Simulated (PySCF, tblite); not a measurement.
# C₅H₁₂GeO₂Si: geometry, infrared bands and NMR shifts

Wanted: the infrared bands and NMR shifts of C₅H₁₂GeO₂Si (`O=C[C@@H]1C[SiH2][C@@H]([O][GeH3])C1`), by calculation.

The runs use tblite 0.8.0 and PySCF 2.14.0, with density-fitted response routines of our own; the level of theory stands in each step. All values are computed, except where a source is named. Atoms count from 0, in the outputs and in this text.

### Step 1. Starting geometry

21 atoms, charge 0, multiplicity 1; geometry from: force field or distance geometry start.

Bonds of the start (Å): O0–C1 1.21, C1–C2 1.53, C2–C3 1.52, C3–Si4 1.86, Si4–C5 1.86, C5–O6 1.41, O6–Ge7 1.80, C5–C8 1.53, C8–C2 1.54, C1–H9 1.07, C2–H10 1.11, C3–H11 1.11, C3–H12 1.12, Si4–H13 1.46, Si4–H14 1.46, C5–H15 1.12, Ge7–H16 1.55, Ge7–H17 1.54, Ge7–H18 1.55, C8–H19 1.12, C8–H20 1.11.

### Step 2. Relaxing the molecule with GFN2-xTB

The job: settings as JSON, then the geometry in Å.

```
{"job": {"kind": "relax", "xc": "GFN2-xTB", "basis": "xTB"}, "charge": 0, "multiplicity": 1}
O     -3.717000    -0.128900    -1.026600
C     -2.652600     0.450400    -1.072100
C     -1.438000    -0.162900    -0.382800
C     -1.653900    -0.255200     1.119300
Si     0.057800    -0.336800     1.834900
C      0.942200     0.169600     0.277400
O      1.581600    -0.966400    -0.260500
Ge     3.003200    -0.446200    -1.243500
C     -0.166100     0.659600    -0.648900
H     -2.570700     1.386200    -1.592700
H     -1.296100    -1.183900    -0.800700
H     -2.160700     0.641300     1.528500
H     -2.236600    -1.170400     1.407000
H      0.232900     0.657500     2.895200
H      0.418700    -1.694600     2.227800
H      1.650100     0.992400     0.559200
H      2.570300     0.622100    -2.281900
H      4.086600     0.136100    -0.319500
H      3.575700    -1.676300    -1.988100
H     -0.361100     1.739100    -0.426900
H      0.125000     0.584200    -1.712400
```

The run is started by

```console
OMP_NUM_THREADS=1 python probes_run.py task.json out
```

This one command runs all jobs of the session in turn.

What it wrote:

```text
step      E/eV     max force
  0    -777.78945    2.404
  1    -777.94855    1.914
  2    -778.01085    1.428
  3    -778.06752    0.567
  4    -778.11841    0.335
  5    -778.12804    0.266
  6    -778.14153    0.216
  7    -778.14896    0.212
  8    -778.15750    0.177
  9    -778.16177    0.135
 10    -778.16545    0.134
 11    -778.16914    0.160
 12    -778.17333    0.183
 13    -778.17694    0.120
 14    -778.17973    0.129
 15    -778.18233    0.123
 16    -778.18556    0.179
 17    -778.18925    0.158
 18    -778.19289    0.125
 19    -778.19643    0.147
 20    -778.19994    0.136
 21    -778.20283    0.121
 22    -778.20516    0.120
 23    -778.20764    0.117
 24    -778.21071    0.166
 25    -778.21427    0.206
 26    -778.21762    0.155
 27    -778.22036    0.118
 28    -778.22281    0.114
 29    -778.22551    0.150
 30    -778.22825    0.136
 31    -778.23041    0.095
 32    -778.23212    0.094
 33    -778.23402    0.120
 34    -778.23621    0.152
 35    -778.23808    0.111
 36    -778.23931    0.083
 37    -778.24019    0.077
 38    -778.24108    0.073
 39    -778.24215    0.074
 40    -778.24336    0.112
 41    -778.24463    0.081
 42    -778.24574    0.222
 43    -778.24729    0.129
 44    -778.24885    0.090
 45    -778.25109    0.144
 46    -778.25223    0.162
 47    -778.25451    0.135
 48    -778.25637    0.119
 49    -778.25826    0.172
 50    -778.26030    0.232
 51    -778.26250    0.223
 52    -778.26462    0.138
 53    -778.26628    0.125
 54    -778.26746    0.106
 55    -778.26838    0.167
 56    -778.26988    0.116
 57    -778.27223    0.099
 58    -778.27394    0.081
 59    -778.27516    0.102
 60    -778.27653    0.104
 61    -778.27826    0.111
 62    -778.28007    0.112
 63    -778.28042    0.364
 64    -778.28298    0.122
 65    -778.28419    0.100
 66    -778.28693    0.140
 67    -778.28767    0.073
 68    -778.28881    0.074
 69    -778.28935    0.088
 70    -778.29004    0.059
 71    -778.29081    0.078
 72    -778.29159    0.066
 73    -778.29244    0.074
 74    -778.29317    0.101
 75    -778.29375    0.086
 76    -778.29420    0.091
 77    -778.29470    0.059
 78    -778.29533    0.071
 79    -778.29605    0.076
 80    -778.29658    0.114
 81    -778.29698    0.050
 82    -778.29733    0.049
 83    -778.29792    0.105
 84    -778.29831    0.099
 85    -778.29881    0.068
 86    -778.29920    0.040
 87    -778.29962    0.047
 88    -778.30001    0.049
 89    -778.30035    0.054
 90    -778.30059    0.078
 91    -778.30091    0.047
 92    -778.30122    0.101
 93    -778.30152    0.095
 94    -778.30178    0.071
 95    -778.30204    0.032
 96    -778.30227    0.029
 97    -778.30249    0.044
 98    -778.30278    0.029
 99    -778.30321    0.042
100    -778.30359    0.131
101    -778.30389    0.200
102    -778.30436    0.090
103    -778.30470    0.029
104    -778.30494    0.024
105    -778.30520    0.033
106    -778.30546    0.040
107    -778.30573    0.037
108    -778.30605    0.033
109    -778.30630    0.023
110    -778.30648    0.083
111    -778.30662    0.048
112    -778.30685    0.037
113    -778.30730    0.086
114    -778.30765    0.098
115    -778.30817    0.066
116    -778.30859    0.052
117    -778.30904    0.044
118    -778.30936    0.041
119    -778.30972    0.050
120    -778.31026    0.062
121    -778.31094    0.077
122    -778.31128    0.148
123    -778.31220    0.053
124    -778.31272    0.045
125    -778.31350    0.062
126    -778.31406    0.062
127    -778.31498    0.062
128    -778.31577    0.051
129    -778.31630    0.034
130    -778.31653    0.035
131    -778.31670    0.048
132    -778.31691    0.036
133    -778.31726    0.034
134    -778.31753    0.042
135    -778.31799    0.057
136    -778.31845    0.061
137    -778.31902    0.054
138    -778.31966    0.069
139    -778.32041    0.067
140    -778.32112    0.069
141    -778.32066    0.163
142    -778.32201    0.094
143    -778.32239    0.065
144    -778.32293    0.041
145    -778.32354    0.043
146    -778.32395    0.083
147    -778.32448    0.060
148    -778.32508    0.108
149    -778.32562    0.065
150    -778.32598    0.065
151    -778.32639    0.077
152    -778.32684    0.058
153    -778.32740    0.067
154    -778.32774    0.058
155    -778.32809    0.073
156    -778.32830    0.066
157    -778.32851    0.066
158    -778.32871    0.050
159    -778.32886    0.036
160    -778.32896    0.028
161    -778.32907    0.025
162    -778.32921    0.030
163    -778.32938    0.046
164    -778.32956    0.057
165    -778.32973    0.062
166    -778.32993    0.053
167    -778.33012    0.041
168    -778.33032    0.031
169    -778.33048    0.025
170    -778.33060    0.026
171    -778.33072    0.023
172    -778.33084    0.023
173    -778.33096    0.023
174    -778.33107    0.023
175    -778.33118    0.026
176    -778.33128    0.029
177    -778.33138    0.026
178    -778.33149    0.025
179    -778.33161    0.022
180    -778.33172    0.019
181    -778.33182    0.023
182    -778.33189    0.025
183    -778.33196    0.016
184    -778.33202    0.014
185    -778.33207    0.014
186    -778.33212    0.015
187    -778.33217    0.021
188    -778.33221    0.022
189    -778.33224    0.019
190    -778.33227    0.015
191    -778.33229    0.011
192    -778.33231    0.009
```

Step by step: (not every step is listed)

```tsv
step	energy from step 0 (eV)	largest force (eV/Å)
0	0.0000	2.4043
1	-0.1591	1.9139
2	-0.2214	1.4278
3	-0.2781	0.5670
4	-0.3290	0.3351
5	-0.3386	0.2659
6	-0.3521	0.2157
7	-0.3595	0.2120
8	-0.3681	0.1771
25	-0.4248	0.2061
42	-0.4563	0.2219
59	-0.4857	0.1015
76	-0.5048	0.0911
93	-0.5121	0.0945
110	-0.5170	0.0832
127	-0.5255	0.0619
144	-0.5335	0.0414
161	-0.5396	0.0246
178	-0.5420	0.0250
187	-0.5427	0.0206
188	-0.5428	0.0220
189	-0.5428	0.0188
190	-0.5428	0.0149
191	-0.5428	0.0114
192	-0.5429	0.0091
```

Distances of close pairs at the start and the end, largest changes first:

```tsv
bond	before (Å)	after (Å)	change (Å)
Ge7–H18	1.548	1.487	-0.060
C3–Si4	1.857	1.914	+0.057
O6–Ge7	1.805	1.749	-0.056
Si4–C5	1.861	1.917	+0.056
Ge7–H16	1.551	1.505	-0.047
C1–H9	1.074	1.111	+0.037
C3–H12	1.122	1.088	-0.034
Ge7–H17	1.538	1.506	-0.033
```

The end geometry stands in the next job.

### Step 3. Vibrational analysis with GFN2-xTB

The job: settings as JSON, then the geometry in Å.

```
{"job": {"kind": "ir", "xc": "GFN2-xTB", "basis": "xTB"}, "charge": 0, "multiplicity": 1}
O     -2.619949    -0.090091    -2.324217
C     -2.281778     0.378879    -1.274040
C     -1.137393    -0.093991    -0.430565
C     -1.587313    -0.392795     1.005951
Si     0.013040    -0.300884     2.051206
C      1.017438     0.478382     0.616372
O      1.775839    -0.598640     0.081181
Ge     2.532123    -0.709932    -1.491864
C     -0.048221     0.981396    -0.352243
H     -2.819667     1.246117    -0.835526
H     -0.707356    -0.993818    -0.883134
H     -2.301754     0.368388     1.326869
H     -2.103837    -1.349472     1.053655
H     -0.133939     0.609990     3.190257
H      0.560413    -1.599670     2.422548
H      1.695529     1.297906     0.878265
H      1.510550    -0.829328    -2.590188
H      3.404315     0.491792    -1.741560
H      3.306271    -1.966292    -1.306377
H     -0.471426     1.911661     0.034330
H      0.388195     1.177345    -1.338106
```

What it wrote:

```text
mode    cm-1     km/mol
  1      28.7      5.20
  2      51.7      1.70
  3      80.8      2.38
  4      98.8      1.62
  5     119.6      0.39
  6     174.0      2.28
  7     187.8      0.24
  8     283.9      2.78
  9     339.0     10.45
 10     353.9      4.93
 11     388.6      2.67
 12     458.4     31.67
 13     487.9     77.94
 14     529.3      4.71
 15     553.7    115.59
 16     566.8     64.64
 17     587.0    113.85
 18     625.3     76.55
 19     650.0    135.81
 20     733.9     61.13
 21     744.9    302.46
 22     750.2    250.16
 23     761.6     41.52
 24     780.7     67.55
 25     803.4    171.13
 26     834.5    173.95
 27     895.2      4.73
 28     900.8      8.36
 29     939.9     17.84
 30    1014.1     20.60
 31    1046.0     34.28
 32    1074.2     47.28
 33    1092.4     36.57
 34    1124.7     13.03
 35    1164.6      6.37
 36    1194.3     12.42
 37    1213.0      4.33
 38    1258.0      1.93
 39    1295.5      1.63
 40    1298.7      6.68
 41    1318.2      4.30
 42    1386.4     22.51
 43    1463.9      3.46
 44    1475.4      5.54
 45    1787.7    362.34
 46    1914.3    119.09
 47    1972.4    509.75
 48    2099.1    361.08
 49    2246.7    336.17
 50    2321.8    257.53
 51    2728.8    125.62
 52    2883.3     64.10
 53    2920.0     59.24
 54    2943.9     20.32
 55    2964.6      1.45
 56    2969.5     88.04
 57    3015.1     19.74
```

The strongest bands and the atoms that carry them (share of the mass-weighted mode):

```tsv
cm⁻¹	km/mol	atoms
745	302.5	C3 27 %, Si4 14 %, H18 11 %, H17 10 %
750	250.2	H13 30 %, H14 26 %, Si4 15 %, C3 11 %
834	173.9	H16 53 %, H17 37 %
1788	362.3	C1 60 %, O0 39 %
1972	509.8	H16 56 %, H17 42 %
2099	361.1	H18 93 %
2247	336.2	H13 97 %
2322	257.5	H14 97 %
```

### Step 4. Nuclear shieldings: PBE0/pcSseg-1

Same as in step 3 but for these lines:

```diff
@@ -1,2 +1,2 @@
-{"job": {"kind": "ir", "xc": "GFN2-xTB", "basis": "xTB"}, "charge": 0, "multiplicity": 1}
+{"job": {"kind": "nmr", "xc": "PBE0", "basis": "pcSseg-1"}, "charge": 0, "multiplicity": 1}
 O     -2.619949    -0.090091    -2.324217
```

Method: GIAO PBE0/pcSseg-1 NMR shielding, non-relativistic, gas phase.

What it wrote:

```text
coarse grid: 79752 points
cycle   1  E = -2713.3927106208  dE =  5.714e-01  |g| = 1.313e+00  |ddm| = 4.235e+00
cycle   2  E = -2712.7887727114  dE =  6.039e-01  |g| = 2.185e+00  |ddm| = 2.889e+00
cycle   3  E = -2713.6040761704  dE = -8.153e-01  |g| = 3.719e-01  |ddm| = 2.338e+00
cycle   4  E = -2713.6266224577  dE = -2.255e-02  |g| = 1.125e-01  |ddm| = 3.317e-01
cycle   5  E = -2713.6282421601  dE = -1.620e-03  |g| = 4.621e-02  |ddm| = 1.155e-01
cycle   6  E = -2713.6286390271  dE = -3.969e-04  |g| = 9.984e-03  |ddm| = 4.475e-02
cycle   7  E = -2713.6286545991  dE = -1.557e-05  |g| = 2.730e-03  |ddm| = 9.009e-03
cycle   8  E = -2713.6286561986  dE = -1.599e-06  |g| = 7.331e-04  |ddm| = 3.217e-03
final grid: 167888 points
cycle   9  E = -2713.6287462917  dE = -4.447e-09  |g| = 1.215e-03  |ddm| = 3.409e-03
cycle  10  E = -2713.6287456169  dE =  6.749e-07  |g| = 2.281e-03  |ddm| = 2.357e-03
cycle  11  E = -2713.6287465640  dE = -9.471e-07  |g| = 2.207e-04  |ddm| = 1.599e-03
cycle  12  E = -2713.6287465740  dE = -1.005e-08  |g| = 1.817e-05  |ddm| = 2.072e-04
cycle  13  E = -2713.6287465741  dE = -5.730e-11  |g| = 9.872e-06  |ddm| = 2.842e-05
converged SCF energy = -2713.6287465741

GIAO shielding tensors (ppm)
atom      isotropic    diamagn.    paramagn.     s11        s22        s33       span
  0 O     -354.012     396.688    -750.699   -950.593   -443.981    332.538   1283.131
  1 C      -22.091     248.148    -270.238   -120.845    -19.719     74.292    195.137
  2 C      134.653     252.060    -117.407    108.450    136.683    158.825     50.375
  3 C      177.298     252.252     -74.953    160.385    173.779    197.731     37.347
  4 Si     368.284     880.034    -511.749    310.428    379.790    414.635    104.207
  5 C      114.549     247.701    -133.152     88.467     99.786    155.395     66.927
  6 O      323.534     404.607     -81.073    288.104    314.017    368.482     80.378
  7 Ge    1431.839    2757.111   -1325.272   1293.960   1357.404   1644.153    350.193
  8 C      145.224     253.804    -108.579    128.000    151.938    155.734     27.734
  9 H       22.050      28.534      -6.484     18.518     21.032     26.601      8.084
 10 H       29.092      34.969      -5.876     25.251     29.447     32.579      7.328
 11 H       30.931      31.444      -0.513     26.454     27.660     38.678     12.224
 12 H       30.653      30.571       0.083     25.705     27.298     38.957     13.252
 13 H       27.206      28.952      -1.746     23.694     24.520     33.404      9.709
 14 H       27.381      29.163      -1.783     23.714     25.432     32.996      9.282
 15 H       27.357      31.535      -4.179     22.647     27.105     32.319      9.672
 16 H       26.653      30.238      -3.585     18.916     24.375     36.668     17.752
 17 H       26.997      29.057      -2.060     20.445     22.415     38.130     17.685
 18 H       27.229      29.148      -1.919     19.962     22.738     38.987     19.024
 19 H       30.502      33.909      -3.407     26.132     28.525     36.848     10.716
 20 H       29.745      34.361      -4.616     25.600     29.127     34.509      8.909
```

Run time: 1.7 min. Hardware: 1 thread of Arm Neoverse N1, shared host; peak memory 1.2 GiB.

Shifts follow as δ = σ(reference) − σ, with reference shieldings (ppm) from runs at the same level and on the same kind of geometry: 1H TMS 31.72, 13C TMS 186.9, 29Si TMS 349.2, 17O H2O 336.1, 73Ge GeMe4 1331. The references are single molecules in the gas phase, so shifts against H2O, NH3, PH3, H3PO4 or CFCl3 are not on the usual liquid scales and can be off by tens of ppm. Atoms listed in one row are averaged.

```tsv
atoms	environment	σ (ppm)	δ (ppm)
C1	aldehyde carbonyl carbon	-22.1	209.0
C5	sp3 CH bonded to O and Si	114.5	72.4
C2	sp3 CH α to a carbonyl	134.7	52.3
C8	sp3 CH2 in a ring	145.2	41.7
C3	sp3 CH2 bonded to Si	177.3	9.6
H9	hydrogen on an aldehyde carbonyl carbon	22.05	9.67
H16, H17, H18	hydrogen on a germanium bonded to O	26.96	4.76
H13	hydrogen on a silicon bonded to 2 C, in a 5-membered ring	27.21	4.51
H15	hydrogen on an sp3 CH bonded to O and Si	27.36	4.36
H14	hydrogen on a silicon bonded to 2 C, in a 5-membered ring	27.38	4.34
H10	hydrogen on an sp3 CH α to a carbonyl	29.09	2.62
H20	hydrogen on an sp3 CH2 in a ring	29.75	1.97
H19	hydrogen on an sp3 CH2 in a ring	30.50	1.22
H12	hydrogen on an sp3 CH2 bonded to Si	30.65	1.06
H11	hydrogen on an sp3 CH2 bonded to Si	30.93	0.79
O0	aldehyde oxygen	-354.0	690.1
O6	oxygen bonded to C, Ge	323.5	12.5
Si4	silicon bonded to 2 C, 2 H, in a 5-membered ring	368.3	-19.1
Ge7	germanium bonded to O, 3 H	1432	-101
```

Charges from the same density, by scheme (e):

```tsv
atoms	Mulliken	IAO	Hirshfeld	ESP fit
O0	-0.34	-0.38	-0.23	-0.44
C1	0.33	0.27	0.13	0.32
C2	-0.36	-0.15	-0.04	0.19
C3	-0.48	-0.54	-0.16	-0.28
Si4	0.71	0.75	0.34	0.40
C5	-0.12	-0.17	-0.04	-0.01
O6	-0.73	-0.63	-0.24	-0.42
Ge7	0.50	0.72	0.39	0.45
C8	-0.20	-0.27	-0.08	-0.25
```

Mayer bond orders: O0–C1 2.04, C1–C2 0.97, C2–C3 1.00, C3–Si4 0.90, Si4–C5 0.85, C5–O6 0.83, O6–Ge7 0.80, C5–C8 1.03, C8–C2 0.95.

Ring of atoms C2, C3, Si4, C5, C8: NICS(0) -5.0, NICS(1) -4.1, NICS(1)zz -2.9 ppm (means of both faces).

### Step 5. Summary of results

| quantity | value |
| --- | --- |
| strongest single infrared mode (GFN2-xTB) | 1972 cm⁻¹, 510 km/mol |
| zero-point energy (GFN2-xTB) | 94.2 kcal/mol |
| 13C shifts against TMS (PBE0/pcSseg-1) | 209.0, 72.4, 52.3, 41.7, 9.6 ppm |
| 1H shifts against TMS (PBE0/pcSseg-1, means over atoms taken as alike) | 9.67, 4.76, 4.51, 4.36, 4.34, 2.62, 1.97, 1.22, 1.06, 0.79 ppm |
| 17O shifts against H2O (PBE0/pcSseg-1) | 690.1, 12.5 ppm |
| 29Si shifts against TMS (PBE0/pcSseg-1) | -19.1 ppm |
| 73Ge shifts against GeMe4 (PBE0/pcSseg-1) | -101 ppm |

In words: Relaxing lowered the energy by 0.543 eV in 192 steps; the close pair that moved most is Ge7–H18, from 1.548 to 1.487 Å. All 57 modes are real, so the xTB geometry is a minimum. The strongest single mode, at 1972 cm⁻¹, moves mainly H16 and H17. GFN2-xTB is a fitted tight-binding method: band positions and strengths are rough. Its intensities can rank the bands wrongly. C1 (aldehyde carbonyl carbon) lies farthest downfield among carbon, at 209.0 ppm; low-lying n→π* states of the double bond to the heteroatom give a large paramagnetic term (-270 ppm). H9 (hydrogen on an aldehyde carbonyl carbon) lies farthest downfield among hydrogen, at 9.67 ppm; the C=O anisotropy and electron withdrawal place aldehyde protons far downfield. At PBE0/pcSseg-1: The largest span, 1283 ppm, is at O0, where the paramagnetic term is -751 ppm. Spin-orbit coupling is left out, which matters for shieldings and couplings at and beside the heavy atoms.
